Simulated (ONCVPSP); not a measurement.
**Ga: generating and testing an ONCV potential**

Do these settings give a usable potential? It is generated, then checked for transferability, scattering, ghosts and hardness.

The numbers are computed with ONCVPSP 4.0.1.1 (patched build) (PBEsol, scalar-relativistic, spin-unpolarised reference atom).

## 1. Settings

Typed settings, in words:

| Quantity | Value |
| --- | --- |
| element | gallium (Ga, Z = 31) |
| type | optimised norm-conserving Vanderbilt (ONCV) |
| frozen core | [Ne] |
| valence charge | 21 |
| reference configuration | 3s2 3p6 3d10 4s2 4p1 |
| partial waves | 3s+4s: rc 0.95 bohr, ncon 4, nbas 9, qcut 15.6 1/bohr, 2 projectors; 3p+4p: rc 1.00 bohr, ncon 4, nbas 7, qcut 14.1 1/bohr, 2 projectors; 3d: rc 0.75 bohr, ncon 3, nbas 8, qcut 23.7 1/bohr, local |
| local potential | the d channel |
| core correction | polynomial model core, fcfact 0.2 |

The nodes and maxima of the atom's own shells, from an earlier all-electron run, set the scale for the radii.

All-electron outer shells of the reference configuration (PBEsol, scalar-relativistic, ld1.x):

| shell | level (eV) | outermost node (bohr) | outermost maximum (bohr) |
| --- | --- | --- | --- |
| 2s | -1261.21 | 0.07 | 0.18 |
| 2p | -1098.23 | – | 0.15 |
| 3s | -147.78 | 0.27 | 0.56 |
| 3p | -98.68 | 0.24 | 0.56 |
| 3d | -19.16 | – | 0.53 |
| 4s | -8.96 | 0.81 | 1.90 |
| 4p | -2.57 | 0.87 | 2.53 |

## 2. The generation run

Ga.dat

```
# ATOM AND REFERENCE CONFIGURATION
# atsym  z   nc   nv     iexc    psfile
  Ga 31.00    3    5  -116133      upf
#
#   n    l    f
    1    0    2.00
    2    0    2.00
    2    1    6.00
    3    0    2.00
    3    1    6.00
    3    2   10.00
    4    0    2.00
    4    1    1.00
#
# PSEUDOPOTENTIAL AND OPTIMIZATION
# lmax
    2
#
#   l,   rc,      ep,       ncon, nbas, qcut
    0    0.95    0.00    4    9   15.60
    1    1.00    0.00    4    7   14.10
    2    0.75    0.00    3    8   23.70
#
# LOCAL POTENTIAL
# lloc, lpopt,  rc(5),   dvloc0
    2    5    0.75    0.00
#
# VANDERBILT-KLEINMAN-BYLANDER PROJECTORs
# l, nproj, debl
    0    2    2.40
    1    2    3.50
    2    0    3.40
#
# MODEL CORE CHARGE
# icmod, fcfact, rcfact
    1    0.20    0.00
#
# LOG DERIVATIVE ANALYSIS
# epsh1, epsh2, depsh
   -7.00    5.00    0.04
#
# OUTPUT GRID
# rlmax, drl
    6.00    0.01
#
# TEST CONFIGURATIONS
# ncnf
    4
# nvcnf
#   n    l    f
    5
    3    0    2.00
    3    1    6.00
    3    2   10.00
    4    0    2.00
    4    1    0.00
#
    5
    3    0    2.00
    3    1    6.00
    3    2   10.00
    4    0    1.00
    4    1    0.00
#
    5
    3    0    2.00
    3    1    6.00
    3    2   10.00
    4    0    0.00
    4    1    0.00
#
    5
    3    0    2.00
    3    1    6.00
    3    2    9.00
    4    0    2.00
    4    1    1.00
#
```

On the command line:

```console
$ oncvpsp.x < Ga.dat > Ga.out
```

Output in Ga.out (without the consistency checks and plot data):

```text
ONCVPSP  (Optimized Norm-Conservinng Vanderbilt PSeudopotential)
scalar-relativistic version 4.0.1.1, modified

#   n    l    f        energy (Ha)
    1    0    2.00    -3.7561965E+02
    2    0    2.00    -4.6348649E+01
    2    1    6.00    -4.0359209E+01
    3    0    2.00    -5.4307204E+00
    3    1    6.00    -3.6264969E+00
    3    2   10.00    -7.0419174E-01
    4    0    2.00    -3.2937413E-01
    4    1    1.00    -9.4479440E-02

Reference configufation results
  iterations    32
  all-electron total energy (Ha)   -1.94245904D+03

Begin loop to  construct optimized pseudo wave functions
and semi-local pseudopoentials for all angular momenta

Calculating optimized projector #   1

 for l=   0

    Fraction of norm inside rc  0.887713
    Optimizing pswf for qcut=  15.61 a_B^-1,  ecut= 121.86 Ha
    Residual kinetic energy error=  3.81D-08 Ha

    Energy error per electron        Cutoff
         Ha          eV             Ha
         0.01000     0.27211       60.61
         0.00100     0.02721       77.05
         0.00010     0.00272       90.56
         0.00001     0.00027      101.52

Calculating optimized projector #   2

 for l=   0

    Fraction of norm inside rc  0.033170
    Optimizing pswf for qcut=  15.61 a_B^-1,  ecut= 121.86 Ha
    Residual kinetic energy error=  1.56D-08 Ha

    Energy error per electron        Cutoff
         Ha          eV             Ha
         0.01000     0.27211       43.67
         0.00100     0.02721       64.81
         0.00010     0.00272       81.59
         0.00001     0.00027       95.33

Calculating optimized projector #   1

 for l=   1

    Fraction of norm inside rc  0.877231
    Optimizing pswf for qcut=  14.09 a_B^-1,  ecut=  99.23 Ha
    Residual kinetic energy error=  8.71D-08 Ha

    Energy error per electron        Cutoff
         Ha          eV             Ha
         0.01000     0.27211       45.46
         0.00100     0.02721       58.14
         0.00010     0.00272       69.54
         0.00001     0.00027       79.51

Calculating optimized projector #   2

 for l=   1

    Fraction of norm inside rc  0.015843
    Optimizing pswf for qcut=  14.09 a_B^-1,  ecut=  99.23 Ha
    Residual kinetic energy error=  1.21D-08 Ha

    Energy error per electron        Cutoff
         Ha          eV             Ha
         0.01000     0.27211       27.18
         0.00100     0.02721       41.09
         0.00010     0.00272       53.52
         0.00001     0.00027       64.26

Calculating optimized projector #   1

 for l=   2

    Fraction of norm inside rc  0.544595
    Optimizing pswf for qcut=  23.68 a_B^-1,  ecut= 280.26 Ha
    Residual kinetic energy error=  3.97D-08 Ha

    Energy error per electron        Cutoff
         Ha          eV             Ha
         0.01000     0.27211      152.69
         0.00100     0.02721      185.93
         0.00010     0.00272      213.48
         0.00001     0.00027      235.92

Construct Vanderbilt / Kleinmman-Bylander projectors

B matrix Hermiticity error, ll=   0
   1   2    7.8551E-04

  Orthonormal projector coefficients  5.4761E+01  8.1445E+00

B matrix Hermiticity error, ll=   1
   1   2    3.2908E-04

  Orthonormal projector coefficients  3.1117E+01  5.4342E+00

Model core correction analysis
  based on d2Exc/dn_idn_j

d2excae - all-electron derivatives

   -4.337520D-02   -4.025160D-02   -3.048747D-02   -1.476687D-03
   -7.218872D-04
   -4.036210D-02   -3.864137D-02   -2.939850D-02   -1.336530D-03
   -6.878992D-04
   -3.087147D-02   -2.970201D-02   -2.599393D-02   -1.016765D-03
   -5.174976D-04
   -1.698359D-03   -1.578357D-03   -1.248312D-03   -8.720954D-05
   -3.777747D-05
   -7.677953D-04   -7.388758D-04   -5.685655D-04   -3.958071D-05
   -1.891556D-05

d2excps - pseudofunction derivatives with no core correction

   -4.415229D-02   -4.191589D-02   -3.461689D-02   -1.568739D-03
   -7.930223D-04
   -4.202623D-02   -3.997834D-02   -3.324867D-02   -1.467656D-03
   -7.404813D-04
   -3.500073D-02   -3.355208D-02   -2.861378D-02   -1.279098D-03
   -6.356144D-04
   -1.790300D-03   -1.709399D-03   -1.510677D-03   -9.488010D-05
   -4.284410D-05
   -8.389034D-04   -7.914354D-04   -6.866858D-04   -4.464709D-05
   -2.081474D-05

rms 2nd derivative error    1.775123E-03

Polynomial model core charge

d2excps - pseudofunction derivatives with core correction

   -4.198498D-02   -3.985944D-02   -3.257577D-02   -1.397656D-03
   -7.169620D-04
   -3.996982D-02   -3.806139D-02   -3.129289D-02   -1.306812D-03
   -6.702637D-04
   -3.295961D-02   -3.159630D-02   -2.659180D-02   -1.124109D-03
   -5.660716D-04
   -1.619220D-03   -1.548540D-03   -1.355673D-03   -8.182956D-05
   -3.705661D-05
   -7.628417D-04   -7.212141D-04   -6.171387D-04   -3.885951D-05
   -1.829882D-05

rms 2nd derivative error    8.689159E-04

Pseudoatom total energy -259.229396

Diagnostic tests using Vanderbilt-Kleinman-Bylander pseudopotentials
  1 or more projectors used as specified by nproj input data

   l    rcore       rmatch      e in        delta e   norm test  slope test

   0   0.9552101   0.9842123  -5.4307204  -0.0000083   1.0002614   1.0002641
   0   0.9552101   0.9842123  -0.3293741   0.0000175   1.0001025   1.0000903

   1   1.0020346   1.0324586  -3.6264969   0.0000134   1.0002250   1.0002538
   1   1.0020346   1.0324586  -0.0944794   0.0000098   1.0001525   1.0001144

   2   0.7519339   0.7747642  -0.7041917   0.0000093   1.0000064   1.0000013

 Testing for bound ghosts
   n   l    E NL Schr. Eq   E Basis Diag.   E Cutoff

   1   0       -5.430729       -5.430705    383.33
   2   0       -0.329357        0.032842    383.33

   2   1       -3.626484       -3.626363    222.41
   3   1       -0.094470        0.415730    222.41

 Testing for highly-localized positive-energy ghosts
       l    <radius>/rc     E Basis Diag.   E Cutoff

       0        0.546019       19.435097    383.33  WARNING - GHOST(+)

Test configuration 0

   n   l     f        eae           eps        diff
   1   0  2.0000 -375.61965393
   2   0  2.0000  -46.34864928
   2   1  6.0000  -40.35920948
   3   0  2.0000   -5.43072042   -5.43072876   -8.34D-06
   3   1  6.0000   -3.62649692   -3.62648351    1.34D-05
   3   2 10.0000   -0.70419174   -0.70418239    9.35D-06
   4   0  2.0000   -0.32937413   -0.32935661    1.75D-05
   4   1  1.0000   -0.09447944   -0.09446963    9.81D-06

    Total energies and differences
      AE_ref= -1.94245904D+03  AE_tst= -1.94245904D+03  dif=  0.00D+00
      PS_ref= -2.59229396D+02  PS_tst= -2.59229396D+02  dif= -5.12D-13
      PSP excitation error=  5.12D-13

Test configuration 1

   n   l     f        eae           eps        diff
   1   0  2.0000 -375.92733777
   2   0  2.0000  -46.65355864
   2   1  6.0000  -40.66447422
   3   0  2.0000   -5.73608184   -5.73601482    6.70D-05
   3   1  6.0000   -3.93199529   -3.93189074    1.05D-04
   3   2 10.0000   -1.00907077   -1.00907212   -1.35D-06
   4   0  2.0000   -0.60131681   -0.60128509    3.17D-05

    Total energies and differences
      AE_ref= -1.94245904D+03  AE_tst= -1.94225032D+03  dif=  2.09D-01
      PS_ref= -2.59229396D+02  PS_tst= -2.59020658D+02  dif=  2.09D-01
      PSP excitation error= -1.05D-05

Test configuration 2

   n   l     f        eae           eps        diff
   1   0  2.0000 -376.37605627
   2   0  2.0000  -47.09223196
   2   1  6.0000  -41.10399110
   3   0  2.0000   -6.17882276   -6.17855477    2.68D-04
   3   1  6.0000   -4.37474556   -4.37440877    3.37D-04
   3   2 10.0000   -1.44746884   -1.44756062   -9.18D-05
   4   0  1.0000   -0.95668758   -0.95661974    6.78D-05

    Total energies and differences
      AE_ref= -1.94245904D+03  AE_tst= -1.94147356D+03  dif=  9.85D-01
      PS_ref= -2.59229396D+02  PS_tst= -2.58243869D+02  dif=  9.86D-01
      PSP excitation error= -4.56D-05

Test configuration 3

psatom: WARNING lschvkbb convergence error n,l,iter=   3   1   4
ea(ii),et,emin,emax -1.028529E-01 -1.131382E-01 -1.131382E-01 -1.131382E-01
run_config: WARNING for fully non-local PS atom, stg. 1
 WARNING no output for configuration 4

Test configuration 4

   n   l     f        eae           eps        diff
   1   0  2.0000 -376.33193440
   2   0  2.0000  -47.09367464
   2   1  6.0000  -41.10126073
   3   0  2.0000   -6.11857165   -6.12014297   -1.57D-03
   3   1  6.0000   -4.30653983   -4.30804415   -1.50D-03
   3   2  9.0000   -1.35728092   -1.35712092    1.60D-04
   4   0  2.0000   -0.71135253   -0.71140867   -5.61D-05
   4   1  1.0000   -0.40894435   -0.40896453   -2.02D-05

    Total energies and differences
      AE_ref= -1.94245904D+03  AE_tst= -1.94144070D+03  dif=  1.02D+00
      PS_ref= -2.59229396D+02  PS_tst= -2.58210963D+02  dif=  1.02D+00
      PSP excitation error= -8.62D-05
```

It took 4.2 s on 1 thread of Neoverse-V1, shared host.

Partial waves on a coarse radial grid (AE all-electron, PS pseudo):

```tsv
r (bohr)	3s AE	3s PS
0.050	0.1940	0.0832
0.100	-0.4965	0.1783
0.150	-0.7412	0.2940
0.200	-0.5544	0.4335
0.250	-0.1499	0.5935
0.300	0.3007	0.7649
0.350	0.7007	0.9342
0.400	1.0080	1.0867
0.450	1.2172	1.2099
0.500	1.3358	1.2940
0.550	1.3818	1.3358
0.600	1.3729	1.3365
0.650	1.3245	1.3010
0.700	1.2504	1.2376
0.750	1.1608	1.1550
0.800	1.0637	1.0616
0.850	0.9646	0.9639
0.900	0.8673	0.8670
0.950	0.7743	0.7741
1.000	0.6873	0.6871
1.050	0.6071	0.6070
1.100	0.5341	0.5339
1.150	0.4681	0.4679
1.200	0.4091	0.4090
1.250	0.3565	0.3564
1.300	0.3100	0.3099
```

Densities times 4π (e/bohr³); a dash where the program caps the true core:

```tsv
r (bohr)	pseudo valence	true core	model core
0.050	8.319	–	650
0.150	40.83	–	542.9
0.250	103.7	380.4	267.5
0.350	134.4	61.16	60.8
0.450	117.7	8.822	8.822
0.550	85.68	1.227	1.227
0.650	57.04	0.1667	0.1667
0.750	35.9	0.02269	0.02269
0.850	21.92	0.003085	0.003085
0.950	13.33	0.0004239	0.0004239
1.050	8.243	5.938e-05	5.938e-05
1.150	5.239	8.276e-06	8.276e-06
1.250	3.455	1.208e-06	1.208e-06
```

## 3. Transferability, from the output's test configurations

1 test gave no usable energy difference (3s2 3p6 3d10 4s0 4p0).

Excitation and ionisation energies from 3s2 3p6 3d10 4s2 4p1, with the error of the potential.

```csv
valence configuration,charge,ΔE all-electron (eV),error AE − PS (meV)
3s2 3p6 3d10 4s2 4p0,+1,5.680,-0.3
3s2 3p6 3d10 4s1 4p0,+2,26.816,-1.2
3s2 3p6 3d9 4s2 4p1,+1,27.711,-2.3
```

## 4. Does it scatter like the atom?

Taken from the files of the generation run. The phase is arctan(r·R′/R) of the radial function R, unwrapped, with energies in Ha. A pole is an energy at which the radial function vanishes at the test radius. The pseudo phase is shifted by a multiple of π to meet the all-electron one at the reference energy. Levels narrower than the energy grid can be missing from the poles. The last column is the largest difference on the grid between −0.5 and +0.5 Ha.

| channel | radius (bohr) | reference (Ha) | poles AE | poles PS | window around the reference with phases within 0.05 rad (Ha) | largest difference near zero (rad) |
| --- | --- | --- | --- | --- | --- | --- |
| s | 0.97 | -0.33 | -3.48 | -3.48 | the whole range | 0.000 |
| p | 1.01 | -0.09 | -1.99 | -1.99 | the whole range | 0.000 |
| d | 0.76 | -0.70 | 4.16 | 4.37 | the whole range | 0.001 |

Phases (rad) along the scan:

```tsv
E (Ha)	d AE	d PS	s AE	s PS
-6.96	0.892	0.901	-0.441	-0.440
-6.32	0.816	0.825	-0.923	-0.923
-5.68	0.717	0.727	-1.203	-1.203
-5.04	0.586	0.598	-1.365	-1.365
-4.40	0.413	0.425	-1.470	-1.470
-3.76	0.185	0.197	-1.544	-1.544
-3.12	-0.092	-0.083	-1.601	-1.601
-2.48	-0.390	-0.385	-1.649	-1.649
-1.84	-0.662	-0.660	-1.691	-1.691
-1.20	-0.882	-0.882	-1.730	-1.730
-0.56	-1.050	-1.050	-1.769	-1.769
0.08	-1.177	-1.177	-1.810	-1.810
0.72	-1.276	-1.274	-1.853	-1.853
1.36	-1.353	-1.350	-1.903	-1.903
2.00	-1.417	-1.412	-1.961	-1.961
2.64	-1.470	-1.464	-2.032	-2.032
3.28	-1.516	-1.508	-2.124	-2.124
3.92	-1.556	-1.546	-2.246	-2.247
4.56	-1.593	-1.581	-2.415	-2.416
```

## 5. Convergence and ghost test

From the same output: the cutoffs (Ha) at which the residual kinetic energy of the hardest occupied pseudo-wave falls to 1 and 0.1 mHa per electron are 186 Ha and 213 Ha.

The program's own ghost test: no bound ghost flagged; GHOST(+) flagged for s at 528.9 eV.

Cutoff (Ha) at which the first wave of each channel reaches a given error (Ha per electron):

```tsv
error	s	p	d
1.0e-02	60.6	45.5	152.7
3.2e-03	69.4	51.9	170.1
1.0e-03	77.1	58.1	185.9
3.2e-04	84.2	64.0	200.5
1.0e-04	90.6	69.5	213.5
3.2e-05	96.2	74.7	225.3
1.0e-05	101.5	79.5	235.9
```

## 6. Results

```
                                                quantity                                                value
  cutoffs for 1 and 0.1 mHa per electron, occupied waves                                    186 Ha and 213 Ha
                                            bound ghosts                                           none found
                                          GHOST(+) flags                                          s at 529 eV
                            largest test error (AE − PS)  -2.3 meV, for 3s2 3p6 3d9 4s2 4p1 (1 test unsolved)
largest phase difference near zero energy, channels read                                            0.001 rad
 rms error of d²Exc/dn², without and with the model core                                    1.78 and 0.87 mHa
```

By total energies transferability is very good where solved: the largest error is 2.3 meV on 27.7 eV, for 3s2 3p6 3d9 4s2 4p1. Of the tests 1 gave no usable energy difference, which is a warning in itself. The potential is very hard: the looser tolerance needs 186 Ha. At the looser tolerance the 3d wave is the slowest; 3s needs 77 Ha. The program's ghost test flags no bound state. Near zero energy the phases of the channels with partial waves agree within 0.001 rad. The program also flags highly localised states, GHOST(+) (s). All of this concerns the isolated atom, not yet a solid.
